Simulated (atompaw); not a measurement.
# Be: variants of one PAW (atompaw) potential

One potential is built and tested. Then one design choice at a time is changed, to learn what it costs or gains.

Program: atompaw 4.2.0.5. Reference atom: PBE, scalar-relativistic, spherical and spin-unpolarised. All values are calculated.

6 further runs of the same task are left out: 1 that didn't finish, 5 set aside as unsound or not needed.

## 1. The atom and the settings

Typed settings, in words:

- element: beryllium (Be, Z = 4)
- type: PAW
- frozen core: [He]
- valence charge: 2
- reference configuration: 2s1.5 2p0 (charge +0.5)
- partial waves: 2s (bound): rc 3.00 bohr; 2s channel at 0.6 Ry: rc 3.00 bohr; 2p (bound, empty): rc 3.00 bohr; 2p channel at 2.1 Ry: rc 3.00 bohr; 3d channel at 0.1 Ry: rc 3.00 bohr; 3d channel at 2 Ry: rc 3.00 bohr
- local potential: troulliermartins scheme with l = 3 at 1 Ry, radius 2.80 bohr
- core correction: smooth core density matched at 1.75 bohr
- augmentation charge: sinc compensation charge, radius 2.80 bohr; PAW radius 3.00 bohr; waves and projectors: custom rrkj gramschmidtortho

## 2. Generation of the first potential

Be.input

```
Be 4
GGA-PBE scalarrelativistic loggrid 1500 logderivrange -3 5 201
2 2 0 0 0 0
2 0 1.5
2 1 0
0 0 0
c
v
v
2
3.00 2.80 2.80 1.75
y
0.6
n
y
2.1
n
y
0.1
y
2
n
custom rrkj gramschmidtortho sinc
3 1 troulliermartins
3.00
3.00
3.00
3.00
3.00
3.00
PWSCFOUT
UPFDX 0.0125d0 UPFXMIN -7.d0 UPFZMESH 4.d0
END
```

Started as:

```
$ atompaw < Be.input > Be.log
```

What the program wrote to the file Be (summary file):

```text
 Completed calculations for Be (AE)

 Exchange-correlation type: GGA, Perdew-Burke-Ernzerhof

 Radial integration grid is logarithmic 
 r0 =   1.7861479E-03 h =   7.1445917E-03   n =      1500 rmax =   8.0000000E+01

 Scalar relativistic calculation

 AEatom converged in  19 iterations
   nz     =   4.00
   delta  =       1.379254719135E-17

 All Electron Orbital energies:         
  n  l      occupancy      energy
  1  0      2.0000000E+00 -8.2019159E+00
  2  0      1.5000000E+00 -6.9808643E-01
  2  1      0.0000000E+00 -4.1667843E-01

 Total energy
   Total                    :      -28.98933152679562

 ---
 Completed calculations for Be (SC)

 Exchange-correlation type: GGA, Perdew-Burke-Ernzerhof

 Radial integration grid is logarithmic 
 r0 =   1.7861479E-03 h =   7.1445917E-03   n =      1500 rmax =   8.0000000E+01

 Scalar relativistic calculation

 SCatom converged in   1 iterations
   nz     =   4.00
   delta  =       2.429308507485E-20

 Valence Electron Orbital energies:         
  n  l      occupancy      energy
   2  0      1.5000000E+00 -6.9808643E-01
   2  1      0.0000000E+00 -4.1667843E-01

 Total energy
   Total                    :      -28.98933152679812
   Valence                  :       -6.27029233777131

 PAW parameters: 
       lmax =            2
         rc =    3.0104459872666647     
        irc =         1041
   rc_shape =    2.8027424307812043     
    rc_vloc =    2.8027424307812043     
    rc_core =    1.7483479438950060     
   Vloc: Norm-conserving Troullier-Martins with l= 3;e=   1.0000E+00
   Projector type: RRKJ pseudization + Gram-Schmidt ortho.
   Sinc^2 compensation charge shape zeroed at   2.8027E+00

 Number of basis functions     6
 No.   n  nodes  l      Energy         Cp coeff         Occ
  1    2    1    0   -0.6980864E+00  0.1000000E+01  0.1500000E+01
  2  999    2    0    0.6000000E+00  0.7881477E-01  0.0000000E+00
  3    2    0    1   -0.4166784E+00  0.1000000E+01  0.0000000E+00
  4  999    1    1    0.2100000E+01  0.5867647E-01  0.0000000E+00
  5  999    0    2    0.1000000E+00  0.1000000E+01  0.0000000E+00
  6  999    1    2    0.2000000E+01 -0.2243495E+01  0.0000000E+00

 Eigenvalues of overlap operator (in the basis of projectors):
    1        4.33493902E-04
    2        3.95454398E-02
    3        8.66750455E-01
    4        1.62465578E+00
    5        1.33734588E+02
    6        2.10459337E+03

 Orbital leakage outside PAW augmentation regions
   orb  is_core?  %out_of_sphere
   1 0    T           0.00
   2 0    F          24.78
   2 1    F          34.28

 Summary of PAW energies
   Total valence energy     :     -6.27029326084928
   Smooth energy            :      0.38678152560704
   One center               :     -6.65707478645632
   Smooth kinetic           :      0.70828343245713
   Vloc energy              :     -0.12910494907729
   Smooth exch-corr         :     -0.79752603080288
   One-center xc            :     -4.42612643775255
```

It took 0.57 s on 1 thread of Intel Xeon Platinum 8375C at 2.90GHz, shared host.

Partial waves on a coarse radial grid (AE all-electron, PS pseudo):

```
r (bohr)   2p AE   2p PS    2s AE   2s PS
   0.115  0.0195  0.0049  -0.2282  0.0781
   0.231  0.0640  0.0196  -0.2713  0.1558
   0.346  0.1191  0.0433  -0.2207  0.2306
   0.462  0.1782  0.0755  -0.1255  0.3028
   0.577  0.2361  0.1144  -0.0143  0.3703
   0.692  0.2909  0.1587   0.0987  0.4327
   0.808  0.3419  0.2074   0.2064  0.4900
   0.923  0.3873  0.2579   0.3025  0.5405
   1.038  0.4274  0.3087   0.3863  0.5844
   1.154  0.4629  0.3588   0.4584  0.6217
   1.269  0.4941  0.4057   0.5184  0.6515
   1.385  0.5212  0.4490   0.5676  0.6746
   1.500  0.5433  0.4868   0.6056  0.6908
   1.615  0.5607  0.5187   0.6335  0.7004
   1.731  0.5738  0.5445   0.6524  0.7041
   1.846  0.5824  0.5636   0.6629  0.7022
   1.962  0.5872  0.5765   0.6663  0.6954
   2.077  0.5884  0.5834   0.6634  0.6844
   2.192  0.5863  0.5850   0.6553  0.6699
   2.308  0.5813  0.5819   0.6427  0.6522
   2.423  0.5738  0.5751   0.6266  0.6324
   2.538  0.5641  0.5653   0.6077  0.6108
   2.654  0.5526  0.5533   0.5864  0.5878
   2.769  0.5396  0.5399   0.5636  0.5641
   2.885  0.5253  0.5254   0.5395  0.5396
   3.000  0.5102  0.5102   0.5150  0.5150
```

## 3. Logarithmic derivatives

Taken from the files of the generation run. The phase is arctan(r·u′/u) with u = r·R, unwrapped, with energies in Ry. A pole is an energy at which the radial function vanishes at the test radius. The pseudo phase is shifted by a multiple of π to meet the all-electron one at the reference energy. Levels narrower than the energy grid can be missing from the poles. The last column is the largest difference on the grid between −1 and +1 Ry.

| channel | radius (bohr) | reference (Ry) | poles AE | poles PS | window around the reference with phases within 0.05 rad (Ry) | largest difference near zero (rad) |
| --- | --- | --- | --- | --- | --- | --- |
| s | 3.01 | -0.70 | -0.12, 4.26 | -0.13, 3.33 | below 1.5 | 0.001 |
| p | 3.01 | -0.42 | 0.13, 3.68 | 0.22, 3.22 | -0.7 to 0.5 | 0.066 |
| d | 3.01 | 0.10 | 2.08 | 2.08 | below 3.9 | 0.000 |

Phases (rad) along the scan:

```
E (Ry)    p AE    p PS    d AE    d PS
 -3.00   1.359   1.388   1.380   1.380
 -2.52   1.334   1.366   1.363   1.363
 -2.04   1.296   1.332   1.341   1.341
 -1.56   1.232   1.272   1.311   1.311
 -1.08   1.085   1.132   1.265   1.265
 -0.60   0.293   0.330   1.187   1.187
 -0.12  -1.385  -1.360   1.020   1.020
  0.36  -1.671  -1.625   0.476   0.477
  0.84  -1.854  -1.788  -0.854  -0.854
  1.32  -2.239  -2.125  -1.345  -1.344
  1.80  -3.703  -3.662  -1.511  -1.511
  2.28  -4.394  -4.391  -1.606  -1.606
  2.76  -4.573  -4.569  -1.687  -1.687
  3.24  -4.659  -4.725  -1.791  -1.788
  3.72  -4.716  -7.675  -2.007  -1.985
  4.20  -4.766  -7.768  -2.930  -2.730
  4.68  -4.819  -7.801  -4.206  -4.093
```

## 4. Cutoff and ghost test in a Bessel basis

This step uses the generator's waves and projectors in a separate script. Basis: spherical Bessel functions vanishing at 20 bohr, q² up to the cutoff; potential fixed at the reference.

All-electron valence levels (Ry): 2s -0.6981, 2p -0.4167. The lowest levels of each channel (Ry) by cutoff; the last column sums, over occupied levels, occupation times the distance from the level at 400 Ry. A positive value at high cutoff is not a bound level.

```
cutoff (Ry)     s #1     p #1     d #1    f #1  Σ f·Δε (mRy)
          6  -0.6980  -0.4146  -0.0342  0.0367           0.1
          8  -0.6981  -0.4165  -0.0343  0.0367           0.0
         10  -0.6981  -0.4166  -0.0343  0.0367           0.0
        400  -0.6981  -0.4167  -0.0343  0.0367           0.0
```

The sum stays within 10 mRy from 6 Ry or less and within 1 mRy from 6 Ry or less. The sum leaves out empty levels, which can need more. Ghost test: no level below the all-electron spectrum of its channel (s, p, d, f tested).

## 5. Variant: waves 3d channel at 5.82 Ry: rc 3.00 bohr

Be.input, as its differences from that of step 2:

```diff
@@ -18,3 +18,3 @@
 y
-0.1
+5.82
 y
```

Started as:

```
$ atompaw < Be.input > Be.log
```

Output in the file Be (summary file):

```text
 Completed calculations for Be (AE)

 Exchange-correlation type: GGA, Perdew-Burke-Ernzerhof

 Radial integration grid is logarithmic 
 r0 =   1.7861479E-03 h =   7.1445917E-03   n =      1500 rmax =   8.0000000E+01

 Scalar relativistic calculation

 AEatom converged in  19 iterations
   nz     =   4.00
   delta  =       1.379254719135E-17

[... all-electron levels as in step 2 ...]

 Total energy
   Total                    :      -28.98933152679562

 ---
 Completed calculations for Be (SC)

 Exchange-correlation type: GGA, Perdew-Burke-Ernzerhof

 Radial integration grid is logarithmic 
 r0 =   1.7861479E-03 h =   7.1445917E-03   n =      1500 rmax =   8.0000000E+01

 Scalar relativistic calculation

 SCatom converged in   1 iterations
   nz     =   4.00
   delta  =       2.429308507485E-20

 Valence Electron Orbital energies:         
  n  l      occupancy      energy
   2  0      1.5000000E+00 -6.9808643E-01
   2  1      0.0000000E+00 -4.1667843E-01

 Total energy
   Total                    :      -28.98933152679812
   Valence                  :       -6.27029233777131

 PAW parameters: 
       lmax =            2
         rc =    3.0104459872666647     
        irc =         1041
   rc_shape =    2.8027424307812043     
    rc_vloc =    2.8027424307812043     
    rc_core =    1.7483479438950060     
   Vloc: Norm-conserving Troullier-Martins with l= 3;e=   1.0000E+00
   Projector type: RRKJ pseudization + Gram-Schmidt ortho.
   Sinc^2 compensation charge shape zeroed at   2.8027E+00

 Number of basis functions     6
 No.   n  nodes  l      Energy         Cp coeff         Occ
  1    2    1    0   -0.6980864E+00  0.1000000E+01  0.1500000E+01
  2  999    2    0    0.6000000E+00  0.7881477E-01  0.0000000E+00
  3    2    0    1   -0.4166784E+00  0.1000000E+01  0.0000000E+00
  4  999    1    1    0.2100000E+01  0.5867647E-01  0.0000000E+00
  5  999    0    2    0.5820000E+01  0.1000000E+01  0.0000000E+00
  6  999    1    2    0.2000000E+01  0.2403510E+01  0.0000000E+00

 Eigenvalues of overlap operator (in the basis of projectors):
    1        7.55290144E-04
    2        3.95454398E-02
    3        8.66750455E-01
    4        1.62465578E+00
    5        2.92967884E+01
    6        2.10459337E+03

 Orbital leakage outside PAW augmentation regions
   orb  is_core?  %out_of_sphere
   1 0    T           0.00
   2 0    F          24.78
   2 1    F          34.28

 Summary of PAW energies
   Total valence energy     :     -6.27029326084928
   Smooth energy            :      0.38678152560704
   One center               :     -6.65707478645632
   Smooth kinetic           :      0.70828343245713
   Vloc energy              :     -0.12910494907729
   Smooth exch-corr         :     -0.79752603080288
   One-center xc            :     -4.42612643775255
```

Run time: 0.54 s. Hardware: 1 thread of Intel Xeon Platinum 8375C at 2.90GHz, shared host.

Compared with the first run, the loose cutoff stays at 6 Ry or less, there is no bound ghost and the phase difference near zero goes from 0.07 to 0.76 rad.

## 6. All runs side by side

Cutoffs, loose and tight: the cutoffs (Ry, on a coarse ladder) from which the occupation-weighted sum of valence levels, in a spherical-Bessel basis at the reference potential, stays within 10 and 1 mRy of its value at 400 Ry; empty and scattering waves don't count. The number of plane waves in a given cell goes as the cutoff to the power 3/2; it is given for the loose cutoff, relative to the first potential. The phase difference is the largest within 1 Ry of zero, over the channels with partial waves.

```tsv
change	outcome	cutoff, loose	cutoff, tight	plane waves, relative	bound ghosts	phase difference near zero (rad)	lowest overlap eigenvalue (Bessel basis)
first potential	generated	6 Ry or less	6 Ry or less	1.00	none	0.066	0.529
waves 3d channel at 5.82 Ry: rc 3.00 bohr	generated	6 Ry or less	6 Ry or less	1.00	none	0.755	0.529
```

What this shows: 

The first potential by itself. The potential is soft on the atom at that tolerance: the looser tolerance needs 6 Ry or less. It is free of bound ghosts as far as tested. Of the channels read, p scatters worst near zero energy, by up to 0.07 rad.
